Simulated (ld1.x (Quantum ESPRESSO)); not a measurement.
# Rhodium: generating and testing a PAW potential, part 2 of 2

Task: generate the file, and judge it by its errors in other configurations, its logarithmic derivatives, its ghosts and its cutoff.

ld1.x (Quantum ESPRESSO) 7.5; PBE, scalar-relativistic. Step numbers count through all parts.

### Step 3. Transferability test

The input, Rh.test.in:

```
 &input
   title='Rh', zed=45., rel=1, dft='PBE', iswitch=2,
   config='[Kr] 4d8 4f-2 5s1 5p0'
 /
 &test
   file_pseudo='Rh.UPF', nconf=8,
   configts(1)='4p6 4d8 5s1 5p0',
   configts(2)='4p6 4d8 5s0 5p0',
   configts(3)='4p6 4d7 5s0 5p0',
   configts(4)='4p6 4d6 5s0 5p0',
   configts(5)='4p6 4d8.5 5s0.5 5p0',
   configts(6)='4p6 4d7 5s2 5p0',
   configts(7)='4p5 4d8 5s1 5p0',
   configts(8)='4p6 4d7 5s1 5p1'
 /
```

Started as:

```sh
$ ld1.x < Rh.test.in > Rh.test.out
```

Rh.test.out, the pseudopotential blocks, each with the warnings that came before it:

```text
     ---------------------- Testing the pseudopotential ----------------------

     Rh
     scalar relativistic calculation

     atomic number is 45.00   valence charge is 15.00
     dft =SLA  PW   PBX  PBC   lsd =0 sic =0 latt =0  beta=0.20 tr2=1.0E-14
     mesh =1233 r(mesh) =  98.82371 xmin = -7.00 dx = 0.01250

     n l     nl             e AE (Ry)        e PS (Ry)    De AE-PS (Ry)
     2 1     4P   1( 6.00)       -3.70584       -3.70584        0.00000
     3 2     4D   1( 8.00)       -0.43659       -0.43659        0.00000
     1 0     5S   1( 1.00)       -0.31604       -0.31604        0.00000
     3 1     5P   1( 0.00)       -0.06254       -0.06254        0.00000

     eps = 2.6E-15  iter =  6

     Etot =   -9568.237171 Ry,   -4784.118586 Ha, -130182.498677 eV
     Etotps =  -414.758587 Ry,    -207.379293 Ha,   -5643.078049 eV

     Ekin =     242.867551 Ry,     121.433776 Ha,    3304.381372 eV
     Encl =    -522.430493 Ry,    -261.215247 Ha,   -7108.028968 eV
     Ehrt =     141.803157 Ry,      70.901578 Ha,    1929.330238 eV
     Ecxc =    -276.998802 Ry,    -138.499401 Ha,   -3768.760690 eV
     (Ecc =     -10.573037 Ry,      -5.286518 Ha,    -143.853490 eV)

     ---------------------- End of pseudopotential test ----------------------

     Warning: n=1, l=0 expected 0 nodes, found 1
     ---------------------- Testing the pseudopotential ----------------------

     Rh
     scalar relativistic calculation

     atomic number is 45.00   valence charge is 15.00
     dft =SLA  PW   PBX  PBC   lsd =0 sic =0 latt =0  beta=0.20 tr2=1.0E-14
     mesh =1233 r(mesh) =  98.82371 xmin = -7.00 dx = 0.01250

     n l     nl             e AE (Ry)        e PS (Ry)    De AE-PS (Ry)
     2 1     4P   1( 6.00)       -4.27358       -4.27522        0.00163
     3 2     4D   1( 8.00)       -0.99835       -0.99862        0.00027
     1 0     5S   1( 0.00)       -0.79233       -0.86115        0.06882  !
     3 1     5P   1( 0.00)       -0.45522       -0.45507       -0.00015

     eps = 2.1E-15  iter = 11

     Etot =   -9567.688836 Ry,   -4783.844418 Ha, -130175.038199 eV
     Etotps =  -414.211073 Ry,    -207.105537 Ha,   -5635.628750 eV
     dEtot_ae =       0.548335 Ry
     dEtot_ps =       0.547513 Ry,   Delta E=       0.000822 Ry

     Ekin =     241.876488 Ry,     120.938244 Ha,    3290.897264 eV
     Encl =    -512.976619 Ry,    -256.488310 Ha,   -6979.402461 eV
     Ehrt =     133.564919 Ry,      66.782459 Ha,    1817.243295 eV
     Ecxc =    -276.675860 Ry,    -138.337930 Ha,   -3764.366848 eV
     (Ecc =     -10.573037 Ry,      -5.286518 Ha,    -143.853490 eV)

     ---------------------- End of pseudopotential test ----------------------

     ---------------------- Testing the pseudopotential ----------------------

     Rh
     scalar relativistic calculation

     atomic number is 45.00   valence charge is 15.00
     dft =SLA  PW   PBX  PBC   lsd =0 sic =0 latt =0  beta=0.20 tr2=1.0E-14
     mesh =1233 r(mesh) =  98.82371 xmin = -7.00 dx = 0.01250

     n l     nl             e AE (Ry)        e PS (Ry)    De AE-PS (Ry)
     2 1     4P   1( 6.00)       -5.23634       -5.24033        0.00399
     3 2     4D   1( 7.00)       -1.89203       -1.89388        0.00185
     1 0     5S   1( 0.00)       -1.44603       -1.44473       -0.00129
     3 1     5P   1( 0.00)       -1.01309       -1.01342        0.00032

     eps = 8.8E-15  iter =  9

     Etot =   -9566.254826 Ry,   -4783.127413 Ha, -130155.527503 eV
     Etotps =  -412.776059 Ry,    -206.388030 Ha,   -5616.104390 eV
     dEtot_ae =       1.982345 Ry
     dEtot_ps =       1.982527 Ry,   Delta E=      -0.000183 Ry

     Ekin =     240.171632 Ry,     120.085816 Ha,    3267.701527 eV
     Encl =    -497.969825 Ry,    -248.984913 Ha,   -6775.224626 eV
     Ehrt =     120.814521 Ry,      60.407260 Ha,    1643.765296 eV
     Ecxc =    -275.792387 Ry,    -137.896194 Ha,   -3752.346586 eV
     (Ecc =     -10.573037 Ry,      -5.286518 Ha,    -143.853490 eV)

     ---------------------- End of pseudopotential test ----------------------

     ---------------------- Testing the pseudopotential ----------------------

     Rh
     scalar relativistic calculation

     atomic number is 45.00   valence charge is 15.00
     dft =SLA  PW   PBX  PBC   lsd =0 sic =0 latt =0  beta=0.20 tr2=1.0E-14
     mesh =1233 r(mesh) =  98.82371 xmin = -7.00 dx = 0.01250

     n l     nl             e AE (Ry)        e PS (Ry)    De AE-PS (Ry)
     2 1     4P   1( 6.00)       -6.32630       -6.33497        0.00867  !
     3 2     4D   1( 6.00)       -2.90402       -2.90928        0.00526  !
     1 0     5S   1( 0.00)       -2.18179       -2.18217        0.00038
     3 1     5P   1( 0.00)       -1.66334       -1.66543        0.00209

     eps = 3.8E-15  iter =  7

     Etot =   -9563.865762 Ry,   -4781.932881 Ha, -130123.022630 eV
     Etotps =  -410.383419 Ry,    -205.191710 Ha,   -5583.550862 eV
     dEtot_ae =       4.371409 Ry
     dEtot_ps =       4.375168 Ry,   Delta E=      -0.003759 Ry

     Ekin =     237.028648 Ry,     118.514324 Ha,    3224.939049 eV
     Encl =    -480.063150 Ry,    -240.031575 Ha,   -6531.591904 eV
     Ehrt =     107.358124 Ry,      53.679062 Ha,    1460.681684 eV
     Ecxc =    -274.707040 Ry,    -137.353520 Ha,   -3737.579691 eV
     (Ecc =     -10.573037 Ry,      -5.286518 Ha,    -143.853490 eV)

     ---------------------- End of pseudopotential test ----------------------

     ---------------------- Testing the pseudopotential ----------------------

     Rh
     scalar relativistic calculation

     atomic number is 45.00   valence charge is 15.00
     dft =SLA  PW   PBX  PBC   lsd =0 sic =0 latt =0  beta=0.20 tr2=1.0E-14
     mesh =1233 r(mesh) =  98.82371 xmin = -7.00 dx = 0.01250

     n l     nl             e AE (Ry)        e PS (Ry)    De AE-PS (Ry)
     2 1     4P   1( 6.00)       -3.59140       -3.59239        0.00099
     3 2     4D   1( 8.50)       -0.34607       -0.34541       -0.00065
     1 0     5S   1( 0.50)       -0.28044       -0.27934       -0.00109
     3 1     5P   1( 0.00)       -0.04637       -0.04598       -0.00039

     eps = 1.9E-15  iter = 17

     Etot =   -9568.283528 Ry,   -4784.141764 Ha, -130183.129390 eV
     Etotps =  -414.805695 Ry,    -207.402848 Ha,   -5643.718996 eV
     dEtot_ae =      -0.046357 Ry
     dEtot_ps =      -0.047109 Ry,   Delta E=       0.000752 Ry

     Ekin =     242.516094 Ry,     121.258047 Ha,    3299.599553 eV
     Encl =    -523.482737 Ry,    -261.741368 Ha,   -7122.345473 eV
     Ehrt =     143.318876 Ry,      71.659438 Ha,    1949.952639 eV
     Ecxc =    -277.157928 Ry,    -138.578964 Ha,   -3770.925715 eV
     (Ecc =     -10.573037 Ry,      -5.286518 Ha,    -143.853490 eV)

     ---------------------- End of pseudopotential test ----------------------

     ---------------------- Testing the pseudopotential ----------------------

     Rh
     scalar relativistic calculation

     atomic number is 45.00   valence charge is 15.00
     dft =SLA  PW   PBX  PBC   lsd =0 sic =0 latt =0  beta=0.20 tr2=1.0E-14
     mesh =1233 r(mesh) =  98.82371 xmin = -7.00 dx = 0.01250

     n l     nl             e AE (Ry)        e PS (Ry)    De AE-PS (Ry)
     2 1     4P   1( 6.00)       -3.95974       -3.96762        0.00788  !
     3 2     4D   1( 7.00)       -0.63794       -0.64172        0.00378
     1 0     5S   1( 2.00)       -0.39088       -0.38751       -0.00336
     3 1     5P   1( 0.00)       -0.09687       -0.09681       -0.00006

     eps = 1.1E-15  iter = 19

     Etot =   -9568.054978 Ry,   -4784.027489 Ha, -130180.019809 eV
     Etotps =  -414.572790 Ry,    -207.286395 Ha,   -5640.550163 eV
     dEtot_ae =       0.182193 Ry
     dEtot_ps =       0.185796 Ry,   Delta E=      -0.003603 Ry

     Ekin =     242.622846 Ry,     121.311423 Ha,    3301.051987 eV
     Encl =    -519.081820 Ry,    -259.540910 Ha,   -7062.467942 eV
     Ehrt =     138.485971 Ry,      69.242986 Ha,    1884.197626 eV
     Ecxc =    -276.599788 Ry,    -138.299894 Ha,   -3763.331833 eV
     (Ecc =     -10.573037 Ry,      -5.286518 Ha,    -143.853490 eV)

     ---------------------- End of pseudopotential test ----------------------

     ---------------------- Testing the pseudopotential ----------------------

     Rh
     scalar relativistic calculation

     atomic number is 45.00   valence charge is 15.00
     dft =SLA  PW   PBX  PBC   lsd =0 sic =0 latt =0  beta=0.20 tr2=1.0E-14
     mesh =1233 r(mesh) =  98.82371 xmin = -7.00 dx = 0.01250

     n l     nl             e AE (Ry)        e PS (Ry)    De AE-PS (Ry)
     2 1     4P   1( 5.00)       -4.65642       -4.66425        0.00783  !
     3 2     4D   1( 8.00)       -1.29264       -1.29622        0.00358
     1 0     5S   1( 1.00)       -0.90178       -0.89792       -0.00386
     3 1     5P   1( 0.00)       -0.52739       -0.52635       -0.00104

     eps = 7.0E-15  iter = 16

     Etot =   -9564.074649 Ry,   -4782.037324 Ha, -130125.864680 eV
     Etotps =  -410.589725 Ry,    -205.294863 Ha,   -5586.357800 eV
     dEtot_ae =       4.162522 Ry
     dEtot_ps =       4.168861 Ry,   Delta E=      -0.006339 Ry

     Ekin =     236.808333 Ry,     118.404167 Ha,    3221.941512 eV
     Encl =    -500.336663 Ry,    -250.168331 Ha,   -6807.427094 eV
     Ehrt =     128.841487 Ry,      64.420743 Ha,    1752.977729 eV
     Ecxc =    -275.902882 Ry,    -137.951441 Ha,   -3753.849948 eV
     (Ecc =     -10.573037 Ry,      -5.286518 Ha,    -143.853490 eV)

     ---------------------- End of pseudopotential test ----------------------

     ---------------------- Testing the pseudopotential ----------------------

     Rh
     scalar relativistic calculation

     atomic number is 45.00   valence charge is 15.00
     dft =SLA  PW   PBX  PBC   lsd =0 sic =0 latt =0  beta=0.20 tr2=1.0E-14
     mesh =1233 r(mesh) =  98.82371 xmin = -7.00 dx = 0.01250

     n l     nl             e AE (Ry)        e PS (Ry)    De AE-PS (Ry)
     2 1     4P   1( 6.00)       -4.08260       -4.08726        0.00466
     3 2     4D   1( 7.00)       -0.75514       -0.75731        0.00218
     1 0     5S   1( 1.00)       -0.46857       -0.46662       -0.00196
     3 1     5P   1( 1.00)       -0.15402       -0.15388       -0.00015

     eps = 1.5E-15  iter = 16

     Etot =   -9567.750666 Ry,   -4783.875333 Ha, -130175.879442 eV
     Etotps =  -414.271011 Ry,    -207.135505 Ha,   -5636.444239 eV
     dEtot_ae =       0.486505 Ry
     dEtot_ps =       0.487576 Ry,   Delta E=      -0.001071 Ry

     Ekin =     242.119823 Ry,     121.059911 Ha,    3294.208008 eV
     Encl =    -516.679844 Ry,    -258.339922 Ha,   -7029.787401 eV
     Ehrt =     136.767685 Ry,      68.383843 Ha,    1860.819154 eV
     Ecxc =    -276.478674 Ry,    -138.239337 Ha,   -3761.684000 eV
     (Ecc =     -10.573037 Ry,      -5.286518 Ha,    -143.853490 eV)

     ---------------------- End of pseudopotential test ----------------------
```

Energies count from the reference configuration 4p6 4d8 5s1 5p0; the error is all-electron less pseudo. A star marks tests that logged a warning.

| valence configuration | charge | ΔE all-electron (eV) | error AE − PS (meV) |
| --- | --- | --- | --- |
| 4p6 4d8 5s0 5p0 * | +1 | 7.460 | +11 |
| 4p6 4d7 5s0 5p0 | +2 | 26.971 | -2.5 |
| 4p6 4d6 5s0 5p0 | +3 | 59.476 | -51 |
| 4p6 4d8.5 5s0.5 5p0 | 0 | -0.631 | +10 |
| 4p6 4d7 5s2 5p0 | 0 | 2.479 | -49 |
| 4p5 4d8 5s1 5p0 | +1 | 56.634 | -86 |
| 4p6 4d7 5s1 5p1 | 0 | 6.619 | -15 |

### Step 4. Logarithmic derivatives

Taken from the files of the generation run. The phase is arctan(r·u′/u) with u = r·R, unwrapped, with energies in Ry. A pole is an energy at which the radial function vanishes at the test radius. The pseudo phase is shifted by a multiple of π to meet the all-electron one at the reference energy. Levels narrower than the energy grid can be missing from the poles. Where the grid stepped over a known ghost or core level, its pole and its step of π were put in at the level's energy. The last column is the largest difference on the grid between −1 and +1 Ry.

```tsv
channel	radius (bohr)	reference (Ry)	poles AE	poles PS	window around the reference with phases within 0.05 rad (Ry)	largest difference near zero (rad)
s	3.53	-0.32	0.37, 4.71	-0.35, 0.37, 4.60	above -0.3	3.138
p	3.53	-0.06	-3.71, 1.11	-3.71, 1.11	below 3.0	0.000
d	3.53	-0.44	-0.37, 2.58	-0.37, 2.58	below 4.6	0.000
f	3.53	-0.05	2.26, 4.98	2.27	below 3.1	0.000
```

Phases (rad) along the scan:

| E (Ry) | s AE | s PS | p AE | p PS |
| --- | --- | --- | --- | --- |
| -6.00 | 1.451 | 4.592 | 1.453 | 1.453 |
| -5.48 | 1.445 | 4.586 | 1.447 | 1.447 |
| -4.96 | 1.437 | 4.579 | 1.440 | 1.440 |
| -4.44 | 1.429 | 4.570 | 1.432 | 1.432 |
| -3.92 | 1.418 | 4.559 | 1.421 | 1.421 |
| -3.40 | 1.405 | 4.546 | -1.729 | -1.729 |
| -2.88 | 1.387 | 4.528 | -1.745 | -1.745 |
| -2.36 | 1.362 | 4.503 | -1.766 | -1.766 |
| -1.84 | 1.322 | 4.463 | -1.797 | -1.797 |
| -1.32 | 1.244 | 4.385 | -1.847 | -1.847 |
| -0.80 | 0.995 | 4.133 | -1.951 | -1.951 |
| -0.28 | -0.892 | -0.892 | -2.320 | -2.320 |
| 0.24 | -1.524 | -1.524 | -4.093 | -4.093 |
| 0.76 | -1.674 | -1.674 | -4.605 | -4.606 |
| 1.28 | -1.802 | -1.802 | -4.748 | -4.748 |
| 1.80 | -2.074 | -2.069 | -4.847 | -4.848 |
| 2.32 | -3.444 | -3.404 | -4.987 | -4.989 |
| 2.84 | -4.372 | -4.364 | -5.437 | -5.458 |
| 3.36 | -4.561 | -4.559 | -7.166 | -7.197 |
| 3.88 | -4.641 | -4.642 | -7.615 | -7.624 |
| 4.40 | -4.689 | -4.695 | -7.738 | -7.743 |
| 4.92 | -4.727 | -4.739 | -7.799 | -7.804 |

### Step 5. Cutoff and ghost test in a Bessel basis

This step uses the generator's waves and projectors in a separate script. Basis: spherical Bessel functions vanishing at 20 bohr, q² up to the cutoff; potential fixed at the reference.

All-electron valence levels (Ry): 5s -0.3160, 4p -3.7058, 5p -0.0625, 4d -0.4366. The lowest levels of each channel (Ry) by cutoff; the last column sums, over occupied levels, occupation times the distance from the level at 400 Ry. A positive value at high cutoff is not a bound level.

| cutoff (Ry) | s #1 | s #2 | p #1 | p #2 | d #1 | f #1 | Σ f·Δε (mRy) |
| --- | --- | --- | --- | --- | --- | --- | --- |
| 8 | -0.3160 | 0.0087 | -2.9833 | -0.0298 | 0.0272 | 0.1092 | 8045.8 |
| 12 | -0.3160 | 0.0085 | -3.4675 | -0.0416 | -0.1989 | 0.1092 | 3331.5 |
| 15 | -0.3160 | -0.1441 | -3.6167 | -0.0471 | -0.3146 | 0.1092 | 1510.7 |
| 21 | -0.3297 | -0.3161 | -3.6871 | -0.0516 | -0.4287 | 0.1092 | 176.1 |
| 25 | -0.3425 | -0.3161 | -3.7015 | -0.0544 | -0.4349 | 0.1092 | 39.5 |
| 35 | -0.3471 | -0.3161 | -3.7051 | -0.0602 | -0.4362 | 0.1092 | 7.9 |
| 40 | -0.3475 | -0.3161 | -3.7052 | -0.0615 | -0.4364 | 0.1092 | 5.2 |
| 50 | -0.3482 | -0.3161 | -3.7057 | -0.0624 | -0.4365 | 0.1092 | 1.3 |
| 55 | -0.3483 | -0.3161 | -3.7058 | -0.0624 | -0.4366 | 0.1092 | 0.9 |
| 70 | -0.3483 | -0.3161 | -3.7058 | -0.0624 | -0.4366 | 0.1092 | 0.5 |
| 400 | -0.3483 | -0.3161 | -3.7059 | -0.0625 | -0.4366 | 0.1092 | 0.0 |

The sum stays within 10 mRy from 35 Ry and within 1 mRy from 55 Ry. The sum leaves out empty levels, which can need more. Ghost test: ghost state, bound below the all-electron valence or empty levels of the same l: s at -4.7 eV.

### Step 6. What came out

What follows sums up all 2 parts.

| quantity | value |
| --- | --- |
| cutoffs for 10 and 1 mRy, occupied levels | 35 Ry and 55 Ry |
| bound ghosts | s at -4.74 eV |
| largest test error (AE − PS) | -86 meV, for 4p5 4d8 5s1 5p0 |
| largest phase difference near zero energy, channels read | 3.138 rad |
| lowest eigenvalue of the overlap (Bessel basis) | 0.112 (p) |

What this shows: It has a bound ghost (s), a state that the atom doesn't have, and that rules the file out. The worst unpolarised test, 4p5 4d8 5s1 5p0, is off by 86 meV on 56.6 eV; by total energies transferability rates as fair. That test lies far up in energy; among those under 40 eV, nearer to bonding, the largest error is 49 meV. It counts as soft on the atom at that tolerance, with 35 Ry needed at the looser tolerance. Of the channels read, s scatters worst near zero energy, by up to 3.14 rad. A step near π is an extra or missing state, not a misfit of shape. The pseudo curves have a pole with no partner nearby in the atom's: s at -0.35 Ry. All of this concerns the isolated atom, not yet a solid.

Cost: the calculation behind this took 2.5 s (wall time) on one thread of Arm Neoverse V1. The machine was shared with other jobs.
